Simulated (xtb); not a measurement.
# CH7BFP (SMILES FC[BH2-][PH3+]): GFN1-xTB

Aim: the vertical ionisation energy of CH7BFP at GFN1-xTB, from 2 runs. 

The calculation is run with xtb 6.7.1.

## 1. The molecule

CH7BFP: 11 atoms, total charge 0, spin state singlet. As SMILES, `FC[BH2-][PH3+]`. Geometry: relaxed at GFN2-xTB. This is one conformer, not always the lowest.

Bond lengths: F1–C2 1.419 Å, C2–B3 1.644 Å, B3–P4 1.930 Å, C2–H5 1.092 Å, C2–H6 1.092 Å, B3–H7 1.191 Å, B3–H8 1.191 Å, P4–H9 1.377 Å, P4–H10 1.378 Å, P4–H11 1.386 Å. Some angles: F1–C2–B3 107.4°, C2–B3–P4 100.8°, F1–C2–H5 105.0°, F1–C2–H6 105.1°, B3–C2–H5 115.0°, B3–C2–H6 115.1°, C2–B3–H7 114.6°, C2–B3–H8 114.5°, P4–B3–H7 106.3°, P4–B3–H8 106.7°.

## 2. Energy and forces at GFN1-xTB

Contents of .CHRG:

```
0
```

Contents of .UHF:

```
0
```

Contents of start.xyz:

```xyz
11

F     -1.15634     1.11876    -0.51566
C     -0.17090     1.35311     0.47749
B      0.68737    -0.03761     0.65763
P     -0.13696    -1.14820    -0.68857
H      0.40370     2.20575     0.10981
H     -0.72678     1.67254     1.36087
H      0.51827    -0.59283     1.69781
H      1.83902     0.05159     0.36853
H     -1.47761    -1.44804    -0.58793
H     -0.12072    -0.73927    -2.00420
H      0.34097    -2.43579    -0.87579
```

Started as:

```
xtb start.xyz --grad --gfn1 > out.txt
```

Standard output:

```text
* xtb version 6.7.1
[...]
[WARNING] Please study the warnings concerning your input carefully
-1- prog_main_parseArguments: The use of '--gfn1' is discouraged, please use '--gfn 1' next time
########################################################################
[...]
          :  # basis functions                  36          :
[...]
          :  # electrons                        26          :
[...]
          :  Hamiltonian                  GFN1-xTB          :
[...]
          :  net charge                          0          :
          :  unpaired electrons                  0          :
[...]
   *** convergence criteria satisfied after 11 iterations ***
[...]
         ::                     SUMMARY                     ::
         :::::::::::::::::::::::::::::::::::::::::::::::::::::
         :: total energy             -15.058036673695 Eh    ::
         :: gradient norm              0.028145252144 Eh/a0 ::
         :: HOMO-LUMO gap              6.546566374683 eV    ::
         ::.................................................::
         :: SCC energy               -15.165135267447 Eh    ::
         :: -> electrostatic           0.023890637755 Eh    ::
         :: repulsion energy           0.110439839303 Eh    ::
         :: dispersion energy         -0.003341245550 Eh    ::
         :: halogen bond corr.         0.000000000000 Eh    ::
         :: add. restraining           0.000000000000 Eh    ::
         :: total charge               0.000000000000 e     ::
         :::::::::::::::::::::::::::::::::::::::::::::::::::::
[...]
        13        2.0000           -0.4316807             -11.7466 (HOMO)
        14                         -0.1910988              -5.2001 (LUMO)
[...]
     #   Z sym  total        # sym  WBO       # sym  WBO       # sym  WBO
 ---------------------------------------------------------------------------
     1   9 F    1.078 --     2 C    0.839     4 P    0.170
     2   6 C    3.778 --     5 H    0.982     6 H    0.982     3 B    0.932
                             1 F    0.839
     3   5 B    3.628 --     2 C    0.932     8 H    0.915     7 H    0.914
                             4 P    0.746
     4  15 P    3.831 --    11 H    0.928    10 H    0.923     9 H    0.923
                             3 B    0.746     1 F    0.170
     5   1 H    1.020 --     2 C    0.982
     6   1 H    1.020 --     2 C    0.982
     7   1 H    0.993 --     3 B    0.914
     8   1 H    0.993 --     3 B    0.915
     9   1 H    0.997 --     4 P    0.923
    10   1 H    0.997 --     4 P    0.923
[...]
          | TOTAL ENERGY              -15.058036673695 Eh   |
          | GRADIENT NORM               0.028145252144 Eh/α |
          | HOMO-LUMO GAP               6.546566374683 eV   |
           -------------------------------------------------
[...]
```

Standard error:

```text
normal termination of xtb
```

It took 0.03 s on 1 thread of Intel Xeon 6975P-C (Granite Rapids), shared host.

## 3. The doublet cation, same level

Contents of input.inp:

```
$chrg 1
$spin 1
$end
```

Contents of coord:

```
$coord
     -2.185165906950      2.114149999186     -0.974456173425  f
     -0.322954194699      2.557007316492      0.902325327248  c
      1.298941046284     -0.071072599547      1.242740591338  b
     -0.258816890029     -2.169783536295     -1.301208717634  p
      0.762882436511      4.168263399393      0.207510825745  h
     -1.373415152856      3.160642532482      2.571671591219  h
      0.979388358610     -1.120286338462      3.208395911651  h
      3.475244137709      0.097490970769      0.696420768708  h
     -2.792278219008     -2.736399017503     -1.111026680451  h
     -0.228127737765     -1.397017832152     -3.787389098975  h
      0.644339916714     -4.602975997102     -1.655003242686  h
$end
```

Started as:

```
xtb coord --gfn 1 --grad -I input.inp > run.log
```

Standard output:

```text
* xtb version 6.7.1
[...]
          :  # basis functions                  36          :
[...]
          :  # electrons                        25          :
[...]
          :  Hamiltonian                  GFN1-xTB          :
[...]
          :  net charge                          1          :
          :  unpaired electrons                  1          :
[...]
   *** convergence criteria satisfied after 15 iterations ***
[...]
         ::                     SUMMARY                     ::
         :::::::::::::::::::::::::::::::::::::::::::::::::::::
         :: total energy             -14.506959990850 Eh    ::
         :: gradient norm              0.062752204907 Eh/a0 ::
         :: HOMO-LUMO gap              7.316956567862 eV    ::
         ::.................................................::
         :: SCC energy               -14.614058584600 Eh    ::
         :: -> electrostatic           0.123403707467 Eh    ::
         :: repulsion energy           0.110439839300 Eh    ::
         :: dispersion energy         -0.003341245550 Eh    ::
         :: halogen bond corr.         0.000000000000 Eh    ::
         :: add. restraining           0.000000000000 Eh    ::
         :: total charge               1.000000000000 e     ::
         :::::::::::::::::::::::::::::::::::::::::::::::::::::
[...]
        13        1.1579           -0.6691941             -18.2097 (HOMO)
        14                         -0.4003009             -10.8927 (LUMO)
[...]
     #   Z sym  total        # sym  WBO       # sym  WBO       # sym  WBO
 ---------------------------------------------------------------------------
     1   9 f    1.154 --     2 c    0.880     4 p    0.161
     2   6 c    3.688 --     3 b    0.931     6 h    0.899     5 h    0.898
                             1 f    0.880
     3   5 b    3.384 --     2 c    0.931     4 p    0.786     8 h    0.740
                             7 h    0.731
     4  15 p    3.716 --    11 h    0.905     9 h    0.886    10 h    0.883
                             3 b    0.786     1 f    0.161
     5   1 h    0.972 --     2 c    0.898
     6   1 h    0.972 --     2 c    0.899
     7   1 h    0.886 --     3 b    0.731
     8   1 h    0.892 --     3 b    0.740
     9   1 h    0.970 --     4 p    0.886
    10   1 h    0.969 --     4 p    0.883
[...]
          | TOTAL ENERGY              -14.506959990850 Eh   |
          | GRADIENT NORM               0.062752204907 Eh/α |
          | HOMO-LUMO GAP               7.316956567862 eV   |
           -------------------------------------------------
[...]
```

Standard error:

```text
normal termination of xtb
```

It took 0.03 s on 1 thread of Intel Xeon 6975P-C (Granite Rapids), shared host.

## 4. Results

At GFN1-xTB:

```
                                          quantity         value
                      singlet CH7BFP: total energy  -15.05804 Eh
                     singlet CH7BFP: dipole moment        2.66 D
                       singlet CH7BFP: HOMO energy     -11.75 eV
                       singlet CH7BFP: LUMO energy      -5.20 eV
                     singlet CH7BFP: HOMO–LUMO gap       6.55 eV
                 singlet CH7BFP: dispersion energy  -8.77 kJ/mol
          singlet CH7BFP: largest force on an atom    0.912 eV/Å
                      doublet cation: total energy  -14.50696 Eh
       doublet cation: HOMO energy (partly filled)     -18.21 eV
                       doublet cation: LUMO energy     -10.89 eV
                 doublet cation: dispersion energy  -8.77 kJ/mol
          doublet cation: largest force on an atom    1.913 eV/Å
vertical ionisation energy (to the doublet cation)     14.996 eV
```

Removing an electron at fixed nuclei costs 15.00 eV (346 kcal/mol). The largest force (singlet CH7BFP) is 0.91 eV/Å: the shape isn't a stationary point for this species at this level. xTB total energies overstate such differences by several eV unless an empirical shift is taken off; none is applied here.
